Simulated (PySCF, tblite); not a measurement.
# C2H2Li2NO (+2) (doublet), a radical with neighbours: infrared bands, interaction energy and EPR parameters

What infrared bands, interaction energy and EPR parameters should one expect for `N=C[C]=O` with 2 × `[Li+]`?

Computed with tblite 0.8.0 and PySCF 2.14.0; each step states its level. No surroundings beyond the atoms listed, unless a continuum is named. Atoms count from 0, parts from 1.

## 1. Starting point

8 atoms, charge 2, multiplicity 2; geometry: rigid parts in contact. Parts: 1 = atoms 0–5, `N=C[C]=O`, charge 0; 2 = atom 6, `[Li+]`, charge 1; 3 = atom 7, `[Li+]`, charge 1.

## 2. Search for minima with GFN2-xTB

What the job is given:

```
{"job": {"kind": "dock", "xc": "GFN2-xTB", "basis": "xTB"}, "charge": 2, "multiplicity": 2, "parts": [{"atoms": "0-5", "charge": 0, "multiplicity": 2}, {"atoms": "6-6", "charge": 1, "multiplicity": 1}, {"atoms": "7-7", "charge": 1, "multiplicity": 1}]}
N     -0.893224    -0.569800     0.654180
C      0.054983     0.052753    -0.007329
C      1.386623    -0.040673     0.040729
O      2.555393    -0.016141    -0.009729
H     -1.812028    -0.246346     0.345890
H     -0.195762     0.823311    -0.759903
Li    -1.346441    -1.921644     2.096422
Li     4.454113    -0.138614    -0.035450
```

Method: GFN2-xTB search for minima from random contacts, gas phase.

Command:

```console
$ OMP_NUM_THREADS=1 python cluster_run.py task.json out
```

One launch serves the whole session: the jobs run in the order shown.

The program printed:

```text
step      E/eV     max force
  0    -322.84683    0.121
  1    -322.84758    0.168
  2    -322.84910    0.205
  3    -322.84988    0.139
  4    -322.85047    0.092
  5    -322.85209    0.099
  6    -322.85306    0.155
  7    -322.85544    0.213
  8    -322.85682    0.158
  9    -322.85762    0.101
 10    -322.85819    0.109
 11    -322.85900    0.129
 12    -322.85996    0.120
 13    -322.86088    0.101
 14    -322.86162    0.086
 15    -322.86233    0.098
 16    -322.86322    0.129
 17    -322.86413    0.130
 18    -322.86481    0.101
 19    -322.86532    0.083
 20    -322.86583    0.085
 21    -322.86632    0.077
 22    -322.86663    0.044
 23    -322.86675    0.035
 24    -322.86685    0.037
 25    -322.86698    0.048
 26    -322.86713    0.050
 27    -322.86721    0.028
 28    -322.86724    0.018
 29    -322.86725    0.015
 30    -322.86727    0.010

distinct minima (kcal/mol above the lowest): 0.00
binding energy -13.708 kcal/mol
```

Along the way:

| step | energy from step 0 (eV) | largest force (eV/Å) |
| --- | --- | --- |
| 0 | 0.0000 | 0.1208 |
| 1 | -0.0007 | 0.1681 |
| 2 | -0.0023 | 0.2054 |
| 3 | -0.0030 | 0.1386 |
| 4 | -0.0036 | 0.0919 |
| 5 | -0.0053 | 0.0990 |
| 6 | -0.0062 | 0.1552 |
| 7 | -0.0086 | 0.2133 |
| 8 | -0.0100 | 0.1580 |
| 9 | -0.0108 | 0.1008 |
| 10 | -0.0114 | 0.1095 |
| 11 | -0.0122 | 0.1289 |
| 12 | -0.0131 | 0.1202 |
| 13 | -0.0140 | 0.1005 |
| 14 | -0.0148 | 0.0864 |
| 15 | -0.0155 | 0.0988 |
| 16 | -0.0164 | 0.1295 |
| 17 | -0.0173 | 0.1294 |
| 18 | -0.0180 | 0.1007 |
| 19 | -0.0185 | 0.0836 |
| 20 | -0.0190 | 0.0854 |
| 21 | -0.0195 | 0.0774 |
| 22 | -0.0198 | 0.0438 |
| 23 | -0.0199 | 0.0354 |
| 24 | -0.0200 | 0.0365 |
| 25 | -0.0202 | 0.0486 |
| 26 | -0.0203 | 0.0505 |
| 27 | -0.0204 | 0.0279 |
| 28 | -0.0204 | 0.0185 |
| 29 | -0.0204 | 0.0155 |
| 30 | -0.0204 | 0.0095 |

Close pairs (by a distance rule), those that changed most:

| bond | before (Å) | after (Å) | change (Å) |
| --- | --- | --- | --- |
| O3–Li7 | 1.903 | 1.953 | +0.050 |
| N0–Li6 | 2.028 | 2.033 | +0.005 |
| C1–H5 | 1.106 | 1.110 | +0.004 |
| C1–C2 | 1.336 | 1.337 | +0.001 |
| N0–H4 | 1.022 | 1.021 | -0.001 |
| N0–C1 | 1.313 | 1.312 | -0.001 |
| C2–O3 | 1.170 | 1.170 | -0.000 |

The start already departs from the parts as drawn, at N0–Li6, O3–Li7.

Contacts between the parts in the structure taken on (a selection, picked against the atoms' radii; other short pairs can be missing):

| atoms | distance (Å) | kind (by distance and angle) | angle (°) |
| --- | --- | --- | --- |
| O3···Li7 | 1.95 | bonding distance | – |
| N0···Li6 | 2.03 | bonding distance | – |
| H4···Li6 | 2.44 | inside the van der Waals sum | – |

## 3. Harmonic vibrations: GFN2-xTB

What the job is given:

```
{"job": {"kind": "ir", "xc": "GFN2-xTB", "basis": "xTB"}, "charge": 2, "multiplicity": 2, "parts": [{"atoms": "0-5", "charge": 0, "multiplicity": 2}, {"atoms": "6-6", "charge": 1, "multiplicity": 1}, {"atoms": "7-7", "charge": 1, "multiplicity": 1}]}
N     -0.905166    -0.573835     0.679759
C      0.079072     0.008637     0.035912
C      1.409313    -0.109205     0.098785
O      2.574926    -0.069866     0.008350
H     -1.797080    -0.207380     0.344689
H     -0.124166     0.774702    -0.741430
Li    -1.550249    -1.907664     2.071305
Li     4.517006     0.027457    -0.172561
```

With the program's defaults for keys left out, this is: GFN2-xTB harmonic vibrations, gas phase.

The program printed:

```text
mode    cm-1     km/mol
  1     103.7     93.34
  2     115.0     41.34
  3     149.0     67.03
  4     201.4    147.64
  5     251.5    234.51
  6     286.6     11.79
  7     315.4    114.66
  8     316.6      1.42
  9     609.0    173.40
 10     615.0     17.44
 11     777.6     15.04
 12     975.3     17.64
 13    1154.5     15.03
 14    1293.9    147.18
 15    1454.4    194.91
 16    2144.9    926.13
 17    2740.1     42.92
 18    3291.0     51.92
```

The strongest bands and the atoms that carry them:

| cm⁻¹ | km/mol | atoms |
| --- | --- | --- |
| 201 | 147.6 | N0 33 %, H5 23 %, C1 20 %, Li6 12 % |
| 252 | 234.5 | Li7 87 % |
| 609 | 173.4 | H4 46 %, C1 26 %, H5 19 % |
| 1294 | 147.2 | H4 57 %, N0 22 %, C1 11 % |
| 1454 | 194.9 | C1 60 %, N0 27 % |
| 2145 | 926.1 | C2 67 %, O3 25 % |

Strongest bands of the parts alone (cm⁻¹, km/mol): part 1: 584 (73), 1435 (75), 2210 (751).

On forming the cluster at 298.15 K and 1 atm (harmonic, kcal/mol): zero-point energy +1.60, all enthalpy terms beyond the electronic energy +0.74, −TΔS +13.88.

## 4. Counterpoise and decomposition: PBE0-D3(BJ)/def2-TZVPD

What the job is given:

```
{"job": {"kind": "inter", "xc": "PBE0", "basis": "def2-TZVPD", "disp": "d3bj", "pairs": true}, "charge": 2, "multiplicity": 2, "parts": [{"atoms": "0-5", "charge": 0, "multiplicity": 2}, {"atoms": "6-6", "charge": 1, "multiplicity": 1}, {"atoms": "7-7", "charge": 1, "multiplicity": 1}]}
N     -0.905166    -0.573835     0.679759
C      0.079072     0.008637     0.035912
C      1.409313    -0.109205     0.098785
O      2.574926    -0.069866     0.008350
H     -1.797080    -0.207380     0.344689
H     -0.124166     0.774702    -0.741430
Li    -1.550249    -1.907664     2.071305
Li     4.517006     0.027457    -0.172561
```

With the program's defaults for keys left out, this is: PBE0-D3(BJ)/def2-TZVPD interaction energy, counterpoise and uncorrected, gas phase.

The program printed:

```text
part 1, own basis, geometry of the cluster
coarse grid: 5560 points
cycle   1  E = -207.0475481972  dE =  7.022e-01  |g| = 5.019e-01  |ddm| = 1.722e+00
cycle   2  E = -206.6808880301  dE =  3.667e-01  |g| = 1.114e+00  |ddm| = 1.102e+00
cycle   3  E = -207.1520517204  dE = -4.712e-01  |g| = 9.366e-02  |ddm| = 6.725e-01
cycle   4  E = -207.1538551412  dE = -1.803e-03  |g| = 8.008e-02  |ddm| = 1.702e-01
cycle   5  E = -207.1567818787  dE = -2.927e-03  |g| = 1.975e-02  |ddm| = 6.418e-02
cycle   6  E = -207.1570283404  dE = -2.465e-04  |g| = 6.712e-03  |ddm| = 2.401e-02
cycle   7  E = -207.1570975653  dE = -6.922e-05  |g| = 3.897e-03  |ddm| = 1.761e-02
cycle   8  E = -207.1571102041  dE = -1.264e-05  |g| = 1.559e-03  |ddm| = 8.203e-03
cycle   9  E = -207.1571121447  dE = -1.941e-06  |g| = 3.172e-04  |ddm| = 3.095e-03
final grid: 55360 points
cycle  10  E = -207.1507656483  dE = -1.126e-05  |g| = 7.166e-03  |ddm| = 8.588e-02
cycle  11  E = -207.1506907748  dE =  7.487e-05  |g| = 1.566e-02  |ddm| = 1.291e-02
cycle  12  E = -207.1507845579  dE = -9.378e-05  |g| = 7.890e-04  |ddm| = 8.684e-03
cycle  13  E = -207.1507847695  dE = -2.116e-07  |g| = 2.494e-04  |ddm| = 1.006e-03
cycle  14  E = -207.1507847940  dE = -2.448e-08  |g| = 1.224e-04  |ddm| = 3.440e-04
cycle  15  E = -207.1507848015  dE = -7.482e-09  |g| = 2.116e-05  |ddm| = 1.073e-04
cycle  16  E = -207.1507848020  dE = -5.010e-10  |g| = 7.063e-06  |ddm| = 5.631e-05
converged SCF energy = -207.1507848020

part 2, own basis, geometry of the cluster
coarse grid: 1080 points
cycle   1  E = -7.2619347283  dE =  1.813e-01  |g| = 2.682e-02  |ddm| = 6.530e-01
cycle   2  E = -7.2620187099  dE = -8.398e-05  |g| = 4.419e-03  |ddm| = 1.178e-02
cycle   3  E = -7.2620201147  dE = -1.405e-06  |g| = 9.522e-05  |ddm| = 1.376e-03
final grid: 10848 points
cycle   4  E = -7.2623986702  dE = -3.257e-08  |g| = 8.416e-05  |ddm| = 1.620e-04
cycle   5  E = -7.2623986708  dE = -5.905e-10  |g| = 1.264e-05  |ddm| = 3.258e-05
converged SCF energy = -7.2623986708

part 3, own basis, geometry of the cluster: E = -7.2623986708 (as before)

part 1, own basis, relaxed alone
coarse grid: 5560 points
cycle   1  E = -207.0507066564  dE =  7.181e-01  |g| = 5.004e-01  |ddm| = 1.699e+00
cycle   2  E = -206.7030503181  dE =  3.477e-01  |g| = 1.091e+00  |ddm| = 1.100e+00
cycle   3  E = -207.1546731652  dE = -4.516e-01  |g| = 9.233e-02  |ddm| = 6.571e-01
cycle   4  E = -207.1565659994  dE = -1.893e-03  |g| = 7.685e-02  |ddm| = 1.669e-01
cycle   5  E = -207.1592428443  dE = -2.677e-03  |g| = 1.929e-02  |ddm| = 6.134e-02
cycle   6  E = -207.1594756038  dE = -2.328e-04  |g| = 6.593e-03  |ddm| = 2.193e-02
cycle   7  E = -207.1595415918  dE = -6.599e-05  |g| = 3.776e-03  |ddm| = 1.687e-02
cycle   8  E = -207.1595533130  dE = -1.172e-05  |g| = 1.447e-03  |ddm| = 7.622e-03
cycle   9  E = -207.1595549661  dE = -1.653e-06  |g| = 2.918e-04  |ddm| = 2.800e-03
final grid: 55360 points
cycle  10  E = -207.1532067010  dE = -1.116e-05  |g| = 7.181e-03  |ddm| = 9.325e-02
cycle  11  E = -207.1531347719  dE =  7.193e-05  |g| = 1.545e-02  |ddm| = 1.340e-02
cycle  12  E = -207.1532256413  dE = -9.087e-05  |g| = 8.167e-04  |ddm| = 8.636e-03
cycle  13  E = -207.1532258615  dE = -2.202e-07  |g| = 2.701e-04  |ddm| = 9.281e-04
cycle  14  E = -207.1532258918  dE = -3.032e-08  |g| = 1.168e-04  |ddm| = 3.635e-04
cycle  15  E = -207.1532258987  dE = -6.944e-09  |g| = 2.164e-05  |ddm| = 9.980e-05
cycle  16  E = -207.1532258993  dE = -6.012e-10  |g| = 7.601e-06  |ddm| = 5.866e-05
converged SCF energy = -207.1532258993

part 2, own basis, relaxed alone: E = -7.2623986708 (as before)

part 3, own basis, relaxed alone: E = -7.2623986708 (as before)

cluster
final grid: 77056 points
cycle   1  E = -221.6574951638  dE = -1.675e-02  |g| = 2.047e-01  |ddm| = 1.771e+00
cycle   2  E = -221.6043280291  dE =  5.317e-02  |g| = 4.316e-01  |ddm| = 7.289e-01
cycle   3  E = -221.6750032597  dE = -7.068e-02  |g| = 3.625e-02  |ddm| = 2.860e-01
cycle   4  E = -221.6754501212  dE = -4.469e-04  |g| = 1.630e-02  |ddm| = 7.123e-02
cycle   5  E = -221.6755543557  dE = -1.042e-04  |g| = 2.976e-03  |ddm| = 1.944e-02
cycle   6  E = -221.6755583259  dE = -3.970e-06  |g| = 1.537e-03  |ddm| = 4.874e-03
cycle   7  E = -221.6755597494  dE = -1.423e-06  |g| = 3.735e-04  |ddm| = 2.121e-03
cycle   8  E = -221.6755599318  dE = -1.824e-07  |g| = 1.434e-04  |ddm| = 8.374e-04
cycle   9  E = -221.6755599721  dE = -4.027e-08  |g| = 4.754e-05  |ddm| = 5.416e-04
cycle  10  E = -221.6755599748  dE = -2.720e-09  |g| = 1.998e-05  |ddm| = 1.531e-04
cycle  11  E = -221.6755599752  dE = -4.537e-10  |g| = 1.012e-05  |ddm| = 3.858e-05
converged SCF energy = -221.6755599752

part 1 in the basis of the cluster
final grid: 77056 points
cycle   1  E = -207.1508805035  dE = -9.122e-05  |g| = 5.280e-04  |ddm| = 5.422e-01
cycle   2  E = -207.1508809844  dE = -4.810e-07  |g| = 3.220e-04  |ddm| = 2.053e-02
cycle   3  E = -207.1508809919  dE = -7.487e-09  |g| = 3.125e-04  |ddm| = 7.712e-04
cycle   4  E = -207.1508810346  dE = -4.267e-08  |g| = 7.653e-05  |ddm| = 5.260e-04
cycle   5  E = -207.1508810366  dE = -2.040e-09  |g| = 2.213e-05  |ddm| = 7.159e-05
cycle   6  E = -207.1508810369  dE = -2.266e-10  |g| = 6.240e-06  |ddm| = 2.351e-05
converged SCF energy = -207.1508810369

part 2 in the basis of the cluster
final grid: 77056 points
cycle   1  E = -7.2624218120  dE = -2.320e-05  |g| = 3.041e-04  |ddm| = 3.367e-01
cycle   2  E = -7.2624218266  dE = -1.461e-08  |g| = 1.339e-05  |ddm| = 5.498e-03
cycle   3  E = -7.2624218266  dE = -2.032e-11  |g| = 1.131e-06  |ddm| = 1.273e-04
converged SCF energy = -7.2624218266

part 3 in the basis of the cluster
final grid: 77056 points
cycle   1  E = -7.2624294958  dE = -3.094e-05  |g| = 3.654e-04  |ddm| = 3.703e-01
cycle   2  E = -7.2624295173  dE = -2.143e-08  |g| = 1.745e-05  |ddm| = 1.096e-02
cycle   3  E = -7.2624295173  dE = -3.330e-11  |g| = 1.531e-06  |ddm| = 3.657e-04
converged SCF energy = -7.2624295173

parts 1 and 2 in the basis of the cluster
final grid: 77056 points
cycle   1  E = -214.4627582245  dE = -1.484e-02  |g| = 1.813e-01  |ddm| = 1.208e+00
cycle   2  E = -214.4237577188  dE =  3.900e-02  |g| = 3.515e-01  |ddm| = 6.634e-01
cycle   3  E = -214.4782536585  dE = -5.450e-02  |g| = 3.393e-02  |ddm| = 3.320e-01
cycle   4  E = -214.4785747081  dE = -3.210e-04  |g| = 2.131e-02  |ddm| = 4.267e-02
cycle   5  E = -214.4787463424  dE = -1.716e-04  |g| = 3.600e-03  |ddm| = 1.278e-02
cycle   6  E = -214.4787533742  dE = -7.032e-06  |g| = 2.349e-03  |ddm| = 6.909e-03
cycle   7  E = -214.4787572927  dE = -3.918e-06  |g| = 9.076e-04  |ddm| = 4.613e-03
cycle   8  E = -214.4787582764  dE = -9.837e-07  |g| = 2.283e-04  |ddm| = 2.665e-03
cycle   9  E = -214.4787583753  dE = -9.890e-08  |g| = 8.573e-05  |ddm| = 8.500e-04
cycle  10  E = -214.4787583876  dE = -1.230e-08  |g| = 4.546e-05  |ddm| = 2.622e-04
cycle  11  E = -214.4787583907  dE = -3.055e-09  |g| = 2.087e-05  |ddm| = 1.151e-04
cycle  12  E = -214.4787583914  dE = -7.311e-10  |g| = 1.491e-05  |ddm| = 6.080e-05
converged SCF energy = -214.4787583914

parts 1 and 3 in the basis of the cluster
final grid: 77056 points
cycle   1  E = -214.4254562057  dE = -3.687e-03  |g| = 2.303e-01  |ddm| = 1.436e+00
cycle   2  E = -214.3377537760  dE =  8.770e-02  |g| = 5.247e-01  |ddm| = 5.725e-01
cycle   3  E = -214.4491491836  dE = -1.114e-01  |g| = 2.008e-02  |ddm| = 3.445e-01
cycle   4  E = -214.4492547040  dE = -1.055e-04  |g| = 1.811e-02  |ddm| = 4.491e-02
cycle   5  E = -214.4494131213  dE = -1.584e-04  |g| = 3.582e-03  |ddm| = 1.579e-02
cycle   6  E = -214.4494241657  dE = -1.104e-05  |g| = 1.989e-03  |ddm| = 8.055e-03
cycle   7  E = -214.4494273650  dE = -3.199e-06  |g| = 9.557e-04  |ddm| = 5.149e-03
cycle   8  E = -214.4494283668  dE = -1.002e-06  |g| = 2.708e-04  |ddm| = 3.165e-03
cycle   9  E = -214.4494284206  dE = -5.384e-08  |g| = 8.373e-05  |ddm| = 6.458e-04
cycle  10  E = -214.4494284280  dE = -7.372e-09  |g| = 3.628e-05  |ddm| = 1.518e-04
cycle  11  E = -214.4494284298  dE = -1.837e-09  |g| = 2.392e-05  |ddm| = 8.325e-05
cycle  12  E = -214.4494284301  dE = -2.231e-10  |g| = 2.189e-05  |ddm| = 4.280e-05
converged SCF energy = -214.4494284301

parts 2 and 3 in the basis of the cluster
final grid: 77056 points
cycle   1  E = -14.4464848400  dE = -5.961e-05  |g| = 5.945e-04  |ddm| = 4.936e-01
cycle   2  E = -14.4464848914  dE = -5.135e-08  |g| = 2.585e-05  |ddm| = 1.360e-02
cycle   3  E = -14.4464848915  dE = -9.878e-11  |g| = 1.918e-06  |ddm| = 3.977e-04
converged SCF energy = -14.4464848915

Interaction energy (kcal/mol)
  counterpoise       -1.048
  uncorrected        -1.140
  dispersion part    -1.156
  deformation         1.537
  binding             0.489

Decomposition of the uncorrected value (kcal/mol)
  electrostatic       7.726
  Pauli              14.135
  orbital           -21.845
  dispersion         -1.156

Charge of each part in the cluster: 0.025 0.986 0.989

Pairs (kcal/mol): 1-2 -41.741, 1-3 -23.140, 2-3 48.935
  two-body sum -15.947, many-body rest 14.898
```

It took 46 s on 1 thread of Intel Xeon 6975P-C, shared host; peak memory 0.59 GiB.

Contacts at this geometry (a selection, picked against the atoms' radii; other short pairs can be missing):

| atoms | distance (Å) | kind (by distance and angle) | angle (°) |
| --- | --- | --- | --- |
| O3···Li7 | 1.95 | bonding distance | – |
| N0···Li6 | 2.03 | bonding distance | – |
| H4···Li6 | 2.44 | inside the van der Waals sum | – |

The decomposition goes in steps from the parts' own densities: electrostatics between them unchanged, then the rise on making their orbitals orthogonal (called Pauli here; it holds the exchange-correlation between the parts too, so it can be small or negative at long range), then orbital relaxation, then the dispersion term. Charges of the parts share the cluster's density out in proportion to the parts' own densities.

The SCF energies in the log hold no dispersion term; the tabulated energies do.

The parts:

| part | SMILES | deformation (kcal/mol) | HOMO alone (eV) | charge in the cluster (e) |
| --- | --- | --- | --- | --- |
| 1 | N=C[C]=O | 1.54 | -5.92 | 0.025 |
| 2 | [Li+] | 0.00 | -64.48 | 0.986 |
| 3 | [Li+] | 0.00 | -64.48 | 0.989 |

## 5. EPR parameters: B3LYP/pcH-1+def2-TZVP-core

What the job is given:

```
{"job": {"kind": "epr", "basis": "pcH-1"}, "charge": 2, "multiplicity": 2, "parts": [{"atoms": "0-5", "charge": 0, "multiplicity": 2}, {"atoms": "6-6", "charge": 1, "multiplicity": 1}, {"atoms": "7-7", "charge": 1, "multiplicity": 1}]}
N     -0.905166    -0.573835     0.679759
C      0.079072     0.008637     0.035912
C      1.409313    -0.109205     0.098785
O      2.574926    -0.069866     0.008350
H     -1.797080    -0.207380     0.344689
H     -0.124166     0.774702    -0.741430
Li    -1.550249    -1.907664     2.071305
Li     4.517006     0.027457    -0.172561
```

Level: UKS B3LYP, def2-TZVP-core on Li, pcH-1 on C H N O, non-relativistic, mean-field spin-orbit, GIAO.

The program printed:

```text
UKS, coarse grid
  cycle   1  E = -221.76924027  |g| = 5.46e-01
  cycle   2  E = -221.26782869  |g| = 1.28e+00
  cycle   3  E = -221.88968154  |g| = 8.19e-02
  cycle   4  E = -221.88860487  |g| = 1.04e-01
  cycle   5  E = -221.89348249  |g| = 1.65e-02
  cycle   6  E = -221.89363082  |g| = 7.80e-03
  cycle   7  E = -221.89368663  |g| = 3.53e-03
  cycle   8  E = -221.89369716  |g| = 1.20e-03
  cycle   9  E = -221.89369820  |g| = 2.34e-04
UKS, final grid
  cycle   1  E = -221.89370721  |g| = 2.35e-04
  cycle   2  E = -221.89370721  |g| = 2.50e-04
  cycle   3  E = -221.89370724  |g| = 5.80e-05
  cycle   4  E = -221.89370724  |g| = 4.76e-05
  cycle   5  E = -221.89370724  |g| = 1.56e-05
E = -221.89370724 Eh   <S^2> = 0.7622 (exact 0.7500)
g shifts (ppm)      1          2          3
  rmc          -228       -228       -228
  gc             51         -5         43
  oz_so       -1080        -52       2065
  total       -1257       -285       1881
hyperfine (MHz)  atom isotope    a_iso     a_fc   dipolar eigenvalues
    0   14N      21.58      21.58    -26.36    -25.62     51.98
    1   13C     -36.27     -36.27     -3.70     -2.36      6.06
    2   13C      22.13      22.13    -38.01    -34.71     72.72
    3   17O     -15.92     -15.92    -63.39     30.73     32.67
    4    1H     -37.96     -37.96    -30.69     -6.22     36.91
    5    1H      -6.56      -6.56     -4.94     -1.72      6.65
    6   7Li      -4.95      -4.95     -1.82     -1.25      3.07
    7   7Li      -1.31      -1.31     -1.10     -0.76      1.86

== part 1 alone, relaxed ==
UKS, coarse grid
  cycle   1  E = -207.19233792  |g| = 5.43e-01
  cycle   2  E = -206.72373075  |g| = 1.25e+00
  cycle   3  E = -207.30910819  |g| = 1.16e-01
  cycle   4  E = -207.31192522  |g| = 9.67e-02
  cycle   5  E = -207.31591076  |g| = 2.28e-02
  cycle   6  E = -207.31618637  |g| = 6.40e-03
  cycle   7  E = -207.31623398  |g| = 4.09e-03
  cycle   8  E = -207.31624474  |g| = 1.39e-03
  cycle   9  E = -207.31624655  |g| = 1.98e-04
UKS, final grid
  cycle   1  E = -207.31624822  |g| = 1.69e-04
  cycle   2  E = -207.31624820  |g| = 3.16e-04
  cycle   3  E = -207.31624823  |g| = 5.81e-05
  cycle   4  E = -207.31624824  |g| = 2.56e-05
internal stability: stable
E = -207.31624824 Eh   <S^2> = 0.7629 (exact 0.7500)
g shifts (ppm)      1          2          3
  rmc          -233       -233       -233
  gc             48         -9         45
  oz_so       -1026        -50       2169
  total       -1211       -293       1980
hyperfine (MHz)  atom isotope    a_iso     a_fc   dipolar eigenvalues
    0   14N      22.44      22.44    -29.13    -28.13     57.26
    1   13C     -36.94     -36.94     -5.78     -1.58      7.36
    2   13C      15.09      15.09    -32.32    -27.85     60.18
    3   17O     -16.41     -16.41    -68.39     33.70     34.70
    4    1H     -40.11     -40.11    -34.88     -5.95     40.84
    5    1H      -5.81      -5.81     -4.70     -0.92      5.62
```

It took 27 s on 1 thread of Intel Xeon 6975P-C, shared host; peak memory 0.64 GiB.

Principal g values 2.00106, 2.00203, 2.00420; g(iso) = 2.00243, against 2.00232 for a free electron.

Hyperfine couplings, nucleus by nucleus at this fixed geometry (no averaging over rotations):

| nuclei | isotope | a(iso) (MHz) | a(iso) (G, at g = 2.0023) | largest dipolar term (MHz) |
| --- | --- | --- | --- | --- |
| H4 | 1H | -38.0 | -13.5 | 36.9 |
| C1 | 13C | -36.3 | -12.9 | 6.1 |
| C2 | 13C | 22.1 | 7.9 | 72.7 |
| N0 | 14N | 21.6 | 7.7 | 52.0 |
| O3 | 17O | -15.9 | -5.7 | -63.4 |
| H5 | 1H | -6.6 | -2.3 | 6.7 |
| Li6 | 7Li | -4.9 | -1.8 | 3.1 |
| Li7 | 7Li | -1.3 | -0.5 | 1.9 |

Mulliken spin populations:

| atom | value (e) |
| --- | --- |
| N0 | 0.56 |
| C1 | -0.05 |
| C2 | 0.37 |
| O3 | 0.14 |
| H4 | -0.02 |
| H5 | 0.00 |
| Li6 | 0.00 |
| Li7 | 0.00 |

In first order the couplings over 0.8 MHz of 1H, 14N, 7Li give 192 distinct lines over 38.0 G.

What binding changes (parts relaxed alone, same level, their own basis):

| part | g(iso) alone | in the cluster |
| --- | --- | --- |
| 1 | 2.00248 | 2.00243 |

[end of part 1 of 3]
